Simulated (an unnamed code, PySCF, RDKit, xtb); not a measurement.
# Which structure has the formula CH3B2ClF+?, part 2 of 3

Only the formula CH3B2ClF+ is given (charge +1). Aim: find the structure of lowest free energy at 298.15 K, then its properties.

xtb, the unnamed code and PySCF; isolated molecules. Earlier steps stand in the parts before.

## (6) Relaxing the best candidates

6 candidates are relaxed at B3LYP/6-31G* (chosen among the lowest in one piece). The first, c136a:

File input.yaml:

```yaml
crystal:
  periodic: [false, false, false]
  atoms:
    - {symbol: C, position_ang: [-1.635921, -0.025859, -0.318627]}
    - {symbol: B, position_ang: [-2.771226, -0.063851, 0.860406]}
    - {symbol: B, position_ang: [-0.367263, 0.674383, 0.009063]}
    - {symbol: Cl, position_ang: [0.905209, 1.449970, 0.439377]}
    - {symbol: F, position_ang: [-2.370772, -0.020061, 2.085526]}
    - {symbol: H, position_ang: [-3.906243, -0.175580, 0.613888]}
    - {symbol: H, position_ang: [-1.476027, -1.093900, -0.518692]}
    - {symbol: H, position_ang: [-2.103958, 0.365146, -1.227157]}
basis:
  gaussian: {orbitals: 6-31G_st_-spherical.json}
total_charge: 1
hamiltonian: {xc: {name: B3LYP}}
scf: {lower_state_search: "off"}
relax: {f_tol: 0.003}
```

The basis set 6-31G* is read from a file made from the Basis Set Exchange's data (not shown).

Launch:

```sh
$ dft run input.yaml --threads 1 --pin off --max-ram 2610MiB --events-out events.jsonl --progress --plain --runs-dir runs
```

Log:

```text
Warning: RAYON_NUM_THREADS=1 ignored (pool sized by the plan → 1); use --threads N
The last accepted step is kept in runs//last_step.txt (removed where the run ends without a failure and the disk answers)
Functional definition: B3LYP
  name "B3LYP"
  parameter a0 = 0.2
  parameter ax = 0.72
  parameter ac = 0.81
  exchange = (1 - a0 - ax)*slater_x + ax*b88_x + a0*exact_x
  correlation = (1 - ac)*vwn_rpa_c + ac*lyp_c
these checks for a lower state are left out or cut short: stability, starts, cluster_reference, orbital_swaps, neighbouring_geometries, increment
914 factors; integrals over basis functions are off by at most 3.9e-4 eV
mean field evaluation 1: about -17662.9850 eV, gradient 6.7e1 eV
mean field evaluation 2: about -17653.4858 eV, gradient 9.7e1 eV
mean field evaluation 4: about -17671.5846 eV, gradient 5.0e0 eV
mean field evaluation 8: about -17671.6816 eV, gradient 2.4e-1 eV
mean field evaluation 16: about -17671.6817 eV, gradient 5.7e-6 eV
mean field -17671.68174014 eV, -649.4223256539 hartree, gradient 5.6e-6 eV, S^2 0.000000; 0 other end points of the search recorded, 0 dependent functions left out
the calculation of the forces begins
reference -17671.68193954 eV, -649.4223329818 hartree; 22, 22 occupied and 58, 58 virtual orbitals, 914 factors
relax step   1: F+E_penalty+E_count = -17671.68174014 eV  Δ(F+E_penalty+E_count) = +0.000e0 eV  max|allowed force component| = 3.145e0 eV/Å  Δτ_max = 0.0000 Å  (15 SCF iters, accepted)
these checks for a lower state are left out or cut short: stability, starts, cluster_reference, orbital_swaps, neighbouring_geometries, increment
914 factors; integrals over basis functions are off by at most 4.1e-4 eV
mean field -17671.80133950 eV, -649.4267208495 hartree, gradient 1.4e-6 eV, S^2 0.000000; 0 other end points of the search recorded, 0 dependent functions left out
the calculation of the forces begins
reference -17671.80153990 eV, -649.4267282139 hartree; 22, 22 occupied and 58, 58 virtual orbitals, 914 factors
relax step   2: F+E_penalty+E_count = -17671.80133950 eV  Δ(F+E_penalty+E_count) = -1.196e-1 eV  max|allowed force component| = 1.476e0 eV/Å  Δτ_max = 0.0385 Å  (21 SCF iters, accepted)
these checks for a lower state are left out or cut short: stability, starts, cluster_reference, orbital_swaps, neighbouring_geometries, increment
914 factors; integrals over basis functions are off by at most 4.1e-4 eV
mean field evaluation 32: about -17671.8307 eV, gradient 1.4e-6 eV
mean field -17671.83068272 eV, -649.4277991929 hartree, gradient 1.4e-6 eV, S^2 0.000000; 0 other end points of the search recorded, 0 dependent functions left out
the calculation of the forces begins
reference -17671.83088371 eV, -649.4278065792 hartree; 22, 22 occupied and 58, 58 virtual orbitals, 914 factors
relax step   3: F+E_penalty+E_count = -17671.83068272 eV  Δ(F+E_penalty+E_count) = -2.934e-2 eV  max|allowed force component| = 4.436e-1 eV/Å  Δτ_max = 0.0340 Å  (21 SCF iters, accepted)
[... from here on, the SCF cycles and remarks between the steps are left out ...]
relax step   4: F+E_penalty+E_count = -17671.83163354 eV  Δ(F+E_penalty+E_count) = -9.508e-4 eV  max|allowed force component| = 3.590e-1 eV/Å  Δτ_max = 0.0543 Å  (19 SCF iters, accepted)
relax step   5: F+E_penalty+E_count = -17671.83850041 eV  Δ(F+E_penalty+E_count) = -6.867e-3 eV  max|allowed force component| = 6.202e-2 eV/Å  Δτ_max = 0.0266 Å  (20 SCF iters, accepted)
relax step   6: F+E_penalty+E_count = -17671.83874018 eV  Δ(F+E_penalty+E_count) = -2.398e-4 eV  max|allowed force component| = 4.830e-2 eV/Å  Δτ_max = 0.0407 Å  (21 SCF iters, accepted)
relax step   7: F+E_penalty+E_count = -17671.83898088 eV  Δ(F+E_penalty+E_count) = -2.407e-4 eV  max|allowed force component| = 2.973e-2 eV/Å  Δτ_max = 0.0234 Å  (21 SCF iters, accepted)
relax step   8: F+E_penalty+E_count = -17671.83912262 eV  Δ(F+E_penalty+E_count) = -1.417e-4 eV  max|allowed force component| = 7.646e-3 eV/Å  Δτ_max = 0.0198 Å  (21 SCF iters, accepted)
relax step   9: F+E_penalty+E_count = -17671.83893907 eV  Δ(F+E_penalty+E_count) = +1.836e-4 eV  max|allowed force component| = 1.624e-1 eV/Å  Δτ_max = 0.0697 Å  (20 SCF iters, rejected (line search))
relax step  10: F+E_penalty+E_count = -17671.83922815 eV  Δ(F+E_penalty+E_count) = -1.055e-4 eV  max|allowed force component| = 4.433e-2 eV/Å  Δτ_max = 0.0341 Å  (21 SCF iters, accepted)
relax step  11: F+E_penalty+E_count = -17671.83847557 eV  Δ(F+E_penalty+E_count) = +7.526e-4 eV  max|allowed force component| = 1.199e-1 eV/Å  Δτ_max = 0.0976 Å  (20 SCF iters, rejected (line search))
relax step  12: F+E_penalty+E_count = -17671.83365105 eV  Δ(F+E_penalty+E_count) = +5.577e-3 eV  max|allowed force component| = 4.545e-1 eV/Å  Δτ_max = 0.0175 Å  (21 SCF iters, rejected (line search))
relax step  13: F+E_penalty+E_count = -17671.83929098 eV  Δ(F+E_penalty+E_count) = -6.284e-5 eV  max|allowed force component| = 1.301e-2 eV/Å  Δτ_max = 0.0088 Å  (15 SCF iters, accepted)
relax step  14: F+E_penalty+E_count = -17671.83930144 eV  Δ(F+E_penalty+E_count) = -1.045e-5 eV  max|allowed force component| = 6.757e-2 eV/Å  Δτ_max = 0.0498 Å  (20 SCF iters, accepted)
relax step  15: F+E_penalty+E_count = -17671.83934124 eV  Δ(F+E_penalty+E_count) = -3.981e-5 eV  max|allowed force component| = 3.614e-2 eV/Å  Δτ_max = 0.0110 Å  (22 SCF iters, accepted)
relax step  16: F+E_penalty+E_count = -17671.83937813 eV  Δ(F+E_penalty+E_count) = -3.689e-5 eV  max|allowed force component| = 1.424e-2 eV/Å  Δτ_max = 0.0057 Å  (13 SCF iters, accepted)
relax step  17: F+E_penalty+E_count = -17671.83940173 eV  Δ(F+E_penalty+E_count) = -2.360e-5 eV  max|allowed force component| = 1.210e-3 eV/Å  Δτ_max = 0.0074 Å  (14 SCF iters, accepted)
relax step  18: F+E_penalty+E_count = -17671.83943456 eV  Δ(F+E_penalty+E_count) = -3.283e-5 eV  max|allowed force component| = 1.552e-2 eV/Å  Δτ_max = 0.0247 Å  (21 SCF iters, accepted)
relax step  19: F+E_penalty+E_count = -17671.83944917 eV  Δ(F+E_penalty+E_count) = -1.461e-5 eV  max|allowed force component| = 2.669e-2 eV/Å  Δτ_max = 0.0236 Å  (21 SCF iters, accepted)
relax step  20: F+E_penalty+E_count = -17671.83945856 eV  Δ(F+E_penalty+E_count) = -9.390e-6 eV  max|allowed force component| = 2.199e-2 eV/Å  Δτ_max = 0.0030 Å  (13 SCF iters, accepted)
relax step  21: F+E_penalty+E_count = -17671.83947729 eV  Δ(F+E_penalty+E_count) = -1.873e-5 eV  max|allowed force component| = 1.264e-2 eV/Å  Δτ_max = 0.0219 Å  (21 SCF iters, accepted)
relax step  22: F+E_penalty+E_count = -17671.83933516 eV  Δ(F+E_penalty+E_count) = +1.421e-4 eV  max|allowed force component| = 6.398e-2 eV/Å  Δτ_max = 0.0435 Å  (20 SCF iters, rejected (line search))
relax step  23: F+E_penalty+E_count = -17671.83948792 eV  Δ(F+E_penalty+E_count) = -1.063e-5 eV  max|allowed force component| = 1.405e-2 eV/Å  Δτ_max = 0.0214 Å  (21 SCF iters, accepted)
relax step  24: F+E_penalty+E_count = -17671.83949011 eV  Δ(F+E_penalty+E_count) = -2.194e-6 eV  max|allowed force component| = 1.237e-2 eV/Å  Δτ_max = 0.0026 Å  (12 SCF iters, accepted)
relax step  25: F+E_penalty+E_count = -17671.83949481 eV  Δ(F+E_penalty+E_count) = -4.699e-6 eV  max|allowed force component| = 4.923e-3 eV/Å  Δτ_max = 0.0074 Å  (13 SCF iters, accepted)
relax step  26: F+E_penalty+E_count = -17671.83949620 eV  Δ(F+E_penalty+E_count) = -1.388e-6 eV  max|allowed force component| = 5.746e-3 eV/Å  Δτ_max = 0.0046 Å  (13 SCF iters, accepted)
relax step  27: F+E_penalty+E_count = -17671.83949753 eV  Δ(F+E_penalty+E_count) = -1.330e-6 eV  max|allowed force component| = 5.646e-3 eV/Å  Δτ_max = 0.0060 Å  (13 SCF iters, accepted)
relax step  28: F+E_penalty+E_count = -17671.83949846 eV  Δ(F+E_penalty+E_count) = -9.297e-7 eV  max|allowed force component| = 3.138e-3 eV/Å  Δτ_max = 0.0061 Å  (13 SCF iters, accepted)
these checks for a lower state are left out or cut short: stability, starts, cluster_reference, orbital_swaps, neighbouring_geometries, increment
914 factors; integrals over basis functions are off by at most 3.7e-4 eV
mean field -17671.83949868 eV, -649.4281231734 hartree, gradient 1.0e-6 eV, S^2 0.000000; 0 other end points of the search recorded, 0 dependent functions left out
the calculation of the forces begins
reference -17671.83970036 eV, -649.4281305850 hartree; 22, 22 occupied and 58, 58 virtual orbitals, 914 factors
relax step  29: F+E_penalty+E_count = -17671.83949868 eV  Δ(F+E_penalty+E_count) = -2.216e-7 eV  max|allowed force component| = 2.822e-3 eV/Å  Δτ_max = 0.0024 Å  (13 SCF iters, accepted)
Total energy: -17671.83970036 eV, -649.4281305850 hartree
Atom 0 at    -1.670756    -0.023665    -0.337788 Å, force    -0.000035    -0.001257    -0.000603 eV/Å
Atom 1 at    -2.763569    -0.080644     0.875248 Å, force    -0.001219     0.002545     0.001658 eV/Å
Atom 2 at    -0.393327     0.616972     0.030861 Å, force    -0.001588    -0.000177     0.000810 eV/Å
Atom 3 at     0.977712     1.340676     0.514809 Å, force     0.000983     0.000130    -0.000299 eV/Å
Atom 4 at    -2.392955     0.315367     2.068730 Å, force    -0.000988    -0.001727    -0.002822 eV/Å
Atom 5 at    -3.857763    -0.482926     0.654792 Å, force     0.002211    -0.000024     0.000943 eV/Å
Atom 6 at    -1.495013    -1.065393    -0.663077 Å, force     0.000350     0.000662    -0.000050 eV/Å
Atom 7 at    -2.130531     0.489862    -1.199792 Å, force     0.000285    -0.000151     0.000363 eV/Å
Dipole moment:     0.143862    -0.121186    -0.653363 e Å
Checks for a lower state left out: stability, starts, cluster_reference, orbital_swaps, neighbouring_geometries, increment
```

Run time: 3.3 min. Hardware: 1 thread of AMD EPYC (Zen 3), shared host.

Energy change by step (eV): 0.0000, -0.1196, -0.1489, -0.1499, -0.1568, -0.1570, -0.1572, -0.1574, -0.1572, -0.1575, -0.1567, -0.1519, -0.1576, -0.1576, -0.1576, -0.1576, -0.1577, -0.1577, -0.1577, -0.1577, -0.1577, -0.1576, -0.1577, -0.1577, -0.1578, -0.1578, -0.1578, -0.1578, -0.1578.

After the run. Bond lengths: C1–B2 1.634 Å, C1–B3 1.476 Å, B3–Cl4 1.624 Å, B2–F5 1.311 Å, B2–H6 1.186 Å, C1–H7 1.105 Å, C1–H8 1.104 Å. Angles: C1–B2–F5 118.4°, B2–C1–B3 114.1°, C1–B3–Cl4 176.9°, C1–B2–H6 119.4°, F5–B2–H6 122.2°, B2–C1–H7 107.0°, B2–C1–H8 108.5°, B3–C1–H7 110.2°, B3–C1–H8 110.7°, H7–C1–H8 106.0°.

## (7) The relaxed candidates

| label | spin | r2SCAN-D4/def2-SVP (kcal/mol) | B3LYP/6-31G*, relaxed (kcal/mol) | time | note |
| --- | --- | --- | --- | --- | --- |
| c136a | singlet | 0.0 | 0.0 | 3.3 min |  |
| c136b | singlet | 0.1 | 0.0 | 2.2 min | same minimum as c136a |
| c850a | singlet | 2.8 | 2.4 | 1.9 min |  |
| c309a | singlet | 5.3 | 4.9 | 1.8 min |  |
| c447b | singlet | 5.6 | 4.9 | 3.5 min | same minimum as c309a |
| c864b | singlet | 10.1 | 11.2 | 1.8 min |  |

c136a: Bond lengths: C1–B2 1.634 Å, C1–B3 1.476 Å, B3–Cl4 1.624 Å, B2–F5 1.311 Å, B2–H6 1.186 Å, C1–H7 1.105 Å, C1–H8 1.104 Å. Angles: C1–B2–F5 118.4°, B2–C1–B3 114.1°, C1–B3–Cl4 176.9°, C1–B2–H6 119.4°, F5–B2–H6 122.2°, B2–C1–H7 107.0°, B2–C1–H8 108.5°, B3–C1–H7 110.2°, B3–C1–H8 110.7°, H7–C1–H8 106.0°.

c136b: Bond lengths: C1–B2 1.634 Å, C1–B3 1.476 Å, B3–Cl4 1.624 Å, B2–F5 1.311 Å, B2–H6 1.187 Å, C1–H7 1.105 Å, C1–H8 1.104 Å. Angles: C1–B2–F5 118.4°, B2–C1–B3 114.1°, C1–B3–Cl4 177.0°, C1–B2–H6 119.4°, F5–B2–H6 122.2°, B2–C1–H7 106.9°, B2–C1–H8 108.6°, B3–C1–H7 110.1°, B3–C1–H8 110.7°, H7–C1–H8 106.0°.

c850a: Bond lengths: C1–B2 1.558 Å, C1–B3 1.548 Å, B2–Cl4 1.889 Å, B3–Cl4 1.989 Å, B3–F5 1.271 Å, C1–H6 1.102 Å, C1–H7 1.102 Å, B2–H8 1.178 Å. Some angles: C1–B2–Cl4 99.1°, B2–C1–B3 93.9°, C1–B3–Cl4 95.4°, C1–B3–F5 146.2°, Cl4–B3–F5 118.4°, B2–Cl4–B3 71.6°, C1–B2–H8 142.6°, Cl4–B2–H8 118.3°, B2–C1–H6 114.3°, B2–C1–H7 114.3°.

c309a: Bond lengths: C1–B2 1.471 Å, C1–B3 1.640 Å, B3–Cl4 1.712 Å, B2–F5 1.240 Å, C1–H6 1.108 Å, C1–H7 1.101 Å, B3–H8 1.185 Å. Angles: C1–B2–F5 177.2°, B2–C1–B3 113.1°, C1–B3–Cl4 118.5°, B2–C1–H6 107.0°, B2–C1–H7 110.0°, B3–C1–H6 105.0°, B3–C1–H7 113.0°, C1–B3–H8 119.6°, Cl4–B3–H8 121.9°, H6–C1–H7 108.3°.

## (8) Are they minima? Harmonic frequencies

The lowest few in one piece go on as finalists (c864b drops out). Harmonic vibrations at B3LYP/6-31G* test each finalist and give the zero-point energy and the thermal terms. The first, c136a:

File input.yaml:

```yaml
crystal:
  periodic: [false, false, false]
  atoms:
    - {symbol: C, position_ang: [-1.670756, -0.023665, -0.337788]}
    - {symbol: B, position_ang: [-2.763569, -0.080644, 0.875248]}
    - {symbol: B, position_ang: [-0.393327, 0.616972, 0.030861]}
    - {symbol: Cl, position_ang: [0.977712, 1.340676, 0.514809]}
    - {symbol: F, position_ang: [-2.392955, 0.315367, 2.068730]}
    - {symbol: H, position_ang: [-3.857763, -0.482926, 0.654792]}
    - {symbol: H, position_ang: [-1.495013, -1.065393, -0.663077]}
    - {symbol: H, position_ang: [-2.130531, 0.489862, -1.199792]}
basis:
  gaussian: {orbitals: 6-31G_st_-spherical.json}
scf: {lower_state_search: "off"}
total_charge: 1
phonons: {}
hamiltonian: {xc: {name: B3LYP}}
```

The basis set 6-31G* is read from a file made from the Basis Set Exchange's data (not shown).

Launch:

```sh
$ dft run input.yaml --threads 1 --pin off --max-ram 2610MiB --events-out events.jsonl --progress --plain --runs-dir runs
```

Log, shortened:

```text
Warning: RAYON_NUM_THREADS=1 ignored (pool sized by the plan → 1); use --threads N
Functional definition: B3LYP
  name "B3LYP"
[...]
915 factors; integrals over basis functions are off by at most 3.5e-4 eV
[...]
mean field -17671.83949720 eV, -649.4281231190 hartree, gradient 6.1e-6 eV, S^2 0.000000; 0 other end points of the search recorded, 0 dependent functions left out
[...]
Atom 6 at    -1.495013    -1.065393    -0.663077 Å, force     0.000349     0.000665    -0.000025 eV/Å
Atom 7 at    -2.130531     0.489862    -1.199792 Å, force     0.000306    -0.000142     0.000343 eV/Å
Dipole moment:     0.143863    -0.121185    -0.653364 e Å
Vibrations: 17.58 77.13 261.60 320.29 543.03 578.75 680.08 795.76 878.12 1037.18 1091.51 1119.37 1330.73 1380.28 1487.50 2756.82 3003.58 3045.54 cm⁻¹, zero-point energy 1.264939 eV
Checks for a lower state left out: stability, starts, cluster_reference, orbital_swaps, neighbouring_geometries, increment
```

It took 4.3 min on 1 thread of AMD EPYC (Zen 3), shared host.

## (9) Zero-point energy and free-energy terms

At 298.15 K and 1 atm, ideal gas, rigid rotor and harmonic oscillator:

| label | SMILES | spin | point group | lowest mode (cm⁻¹) | zero-point (kcal/mol) | G − E (kcal/mol) |
| --- | --- | --- | --- | --- | --- | --- |
| c136a | FBC[B+]Cl | singlet | C1 | 17 | 29.2 | 8.7 |
| c850a | [F][B]1[CH2][BH][Cl]1 ‡ | singlet | Cs | 30 | 29.2 | 10.2 |
| c309a | F[B+]CBCl | singlet | C1 | 36 | 29.4 | 9.6 |

Chiral structures get −RT ln 2 for their mirror image.

‡ marks the bonded skeleton alone, with all bonds drawn single: no Lewis structure was assigned that passes a check against the bond lengths.

## (10) Last filter: a higher level

Each finalist gets a single point at CCSD(T)/def2-SVP + MP2/def2-TZVPP - MP2/def2-SVP.

c136a, CCSD(T)/def2-SVP:

Edit input.yaml of step 8 so:

```diff
@@ -12,6 +12,4 @@
 basis:
-  gaussian: {orbitals: 6-31G_st_-spherical.json}
-scf: {lower_state_search: "off"}
+  gaussian: {orbitals: def2-SVP}
 total_charge: 1
-phonons: {}
-hamiltonian: {xc: {name: B3LYP}}
+correlation: {method: ccsd_t, frozen_orbitals: {F: 1, B: 1, H: 0, C: 1, Cl: 5}}
```

Launch:

```sh
$ dft run input.yaml --threads 1 --pin off --max-ram 2610MiB --events-out events.jsonl --progress --plain --runs-dir runs
```

Log, shortened:

```text
Warning: RAYON_NUM_THREADS=1 ignored (pool sized by the plan → 1); use --threads N
Functional definition: HF
  name "HF"
[...]
876 factors; integrals over basis functions are off by at most 1.2e-3 eV
[...]
mean field -17617.80374935 eV, -647.4423460123 hartree, gradient 2.7e-6 eV, S^2 0.000000; 0 other end points of the search recorded, 0 dependent functions left out
9 core orbitals not correlated: weight in the atoms' cores, before any rotation towards them, 1.000 or more for the frozen orbitals, at most 0.000 for the correlated occupied ones
reference -17617.80374935 eV, -647.4423460123 hartree; 13, 13 occupied and 67, 67 virtual orbitals, 876 factors
second order -16.25606605 eV of doubles, -0.00000000 eV of singles
cycle   1  -16.83674776 eV  change   -5.8e-1 eV  update   1.0e-1
[...]
cycle   9  -17.34197736 eV  change   -2.5e-5 eV  update   3.2e-5
perturbative correction -0.49328641 eV, -0.0181279413 hartree
Total energy: -17635.63901313 eV, -648.0977798669 hartree
```

Run time: 16 s. Hardware: 1 thread of AMD EPYC (Zen 3), shared host.

## (11) c136a at MP2/def2-TZVPP

File input.yaml:

```yaml
crystal:
  periodic: [false, false, false]
  atoms:
    - symbol: C
      position_ang: [-1.670756, -0.023665, -0.337788]
    - symbol: B
      position_ang: [-2.763569, -0.080644, 0.875248]
    - symbol: B
      position_ang: [-0.393327, 0.616972, 0.030861]
    - symbol: Cl
      position_ang: [0.977712, 1.340676, 0.514809]
    - symbol: F
      position_ang: [-2.392955, 0.315367, 2.068730]
    - symbol: H
      position_ang: [-3.857763, -0.482926, 0.654792]
    - symbol: H
      position_ang: [-1.495013, -1.065393, -0.663077]
    - symbol: H
      position_ang: [-2.130531, 0.489862, -1.199792]
basis:
  gaussian:
    orbitals: def2-TZVPP
total_charge: 1
correlation:
  method: mp2
  frozen_orbitals: {F: 1, B: 1, H: 0, C: 1, Cl: 5}
```

Launch:

```sh
$ dft run input.yaml --threads 1 --pin off --max-ram 2610MiB --events-out events.jsonl --progress --plain --runs-dir runs
```

Log, shortened:

```text
Warning: RAYON_NUM_THREADS=1 ignored (pool sized by the plan → 1); use --threads N
Functional definition: HF
  name "HF"
[...]
1260 factors; integrals over basis functions are off by at most 1.1e-3 eV
[...]
mean field -17628.17626142 eV, -647.8235288003 hartree, gradient 1.9e-6 eV, S^2 0.000000; 0 other end points of the search recorded, 0 dependent functions left out
9 core orbitals not correlated: weight in the atoms' cores, before any rotation towards them, 1.000 or more for the frozen orbitals, at most 0.000 for the correlated occupied ones
reference -17628.17626142 eV, -647.8235288003 hartree; 13, 13 occupied and 186, 186 virtual orbitals, 1260 factors
second order -20.85555622 eV of doubles, -0.00000000 eV of singles
Total energy: -17649.03181765 eV, -648.5899563551 hartree
```

Wall time 14 s (1 thread of AMD EPYC (Zen 3), shared host).

## (12) c850a at CCSD(T)/def2-SVP

File input.yaml:

```yaml
crystal:
  periodic: [false, false, false]
  atoms:
    - {symbol: C, position_ang: [-2.306135, 0.520246, 0.428845]}
    - {symbol: B, position_ang: [-2.085370, -0.869066, -0.240564]}
    - {symbol: B, position_ang: [-0.792537, 0.818690, 0.552277]}
    - {symbol: Cl, position_ang: [-0.196565, -0.888835, -0.274526]}
    - {symbol: F, position_ang: [0.092401, 1.645738, 0.937403]}
    - {symbol: H, position_ang: [-2.867711, 1.237769, -0.191518]}
    - {symbol: H, position_ang: [-2.847027, 0.479690, 1.388460]}
    - {symbol: H, position_ang: [-2.661073, -1.798114, -0.678857]}
basis:
  gaussian:
    orbitals: def2-SVP
total_charge: 1
magnetization:
  spin_polarized: false
  initial_magnetization: 0
correlation:
  method: ccsd_t
  frozen_orbitals: {F: 1, B: 1, H: 0, C: 1, Cl: 5}
```

Launch:

```sh
$ dft run input.yaml --threads 1 --pin off --max-ram 2610MiB --events-out events.jsonl --progress --plain --runs-dir runs
```

Log, shortened:

```text
Warning: RAYON_NUM_THREADS=1 ignored (pool sized by the plan → 1); use --threads N
Functional definition: HF
  name "HF"
[...]
876 factors; integrals over basis functions are off by at most 1.4e-3 eV
[...]
mean field -17617.55074129 eV, -647.4330481377 hartree, gradient 1.0e-6 eV, S^2 0.000000; 0 other end points of the search recorded, 0 dependent functions left out
9 core orbitals not correlated: weight in the atoms' cores, before any rotation towards them, 1.000 or more for the frozen orbitals, at most 0.000 for the correlated occupied ones
reference -17617.55074129 eV, -647.4330481377 hartree; 13, 13 occupied and 67, 67 virtual orbitals, 876 factors
second order -16.38481557 eV of doubles, -0.00000000 eV of singles
cycle   1  -16.94083567 eV  change   -5.6e-1 eV  update   1.0e-1
[...]
cycle   9  -17.43829955 eV  change   -1.6e-5 eV  update   2.0e-5
perturbative correction -0.49820240 eV, -0.0183086005 hartree
Total energy: -17635.48724324 eV, -648.0922024265 hartree
```

It took 17 s on 1 thread of AMD EPYC (Zen 3), shared host.

(Part 2 of 3 ends here.)
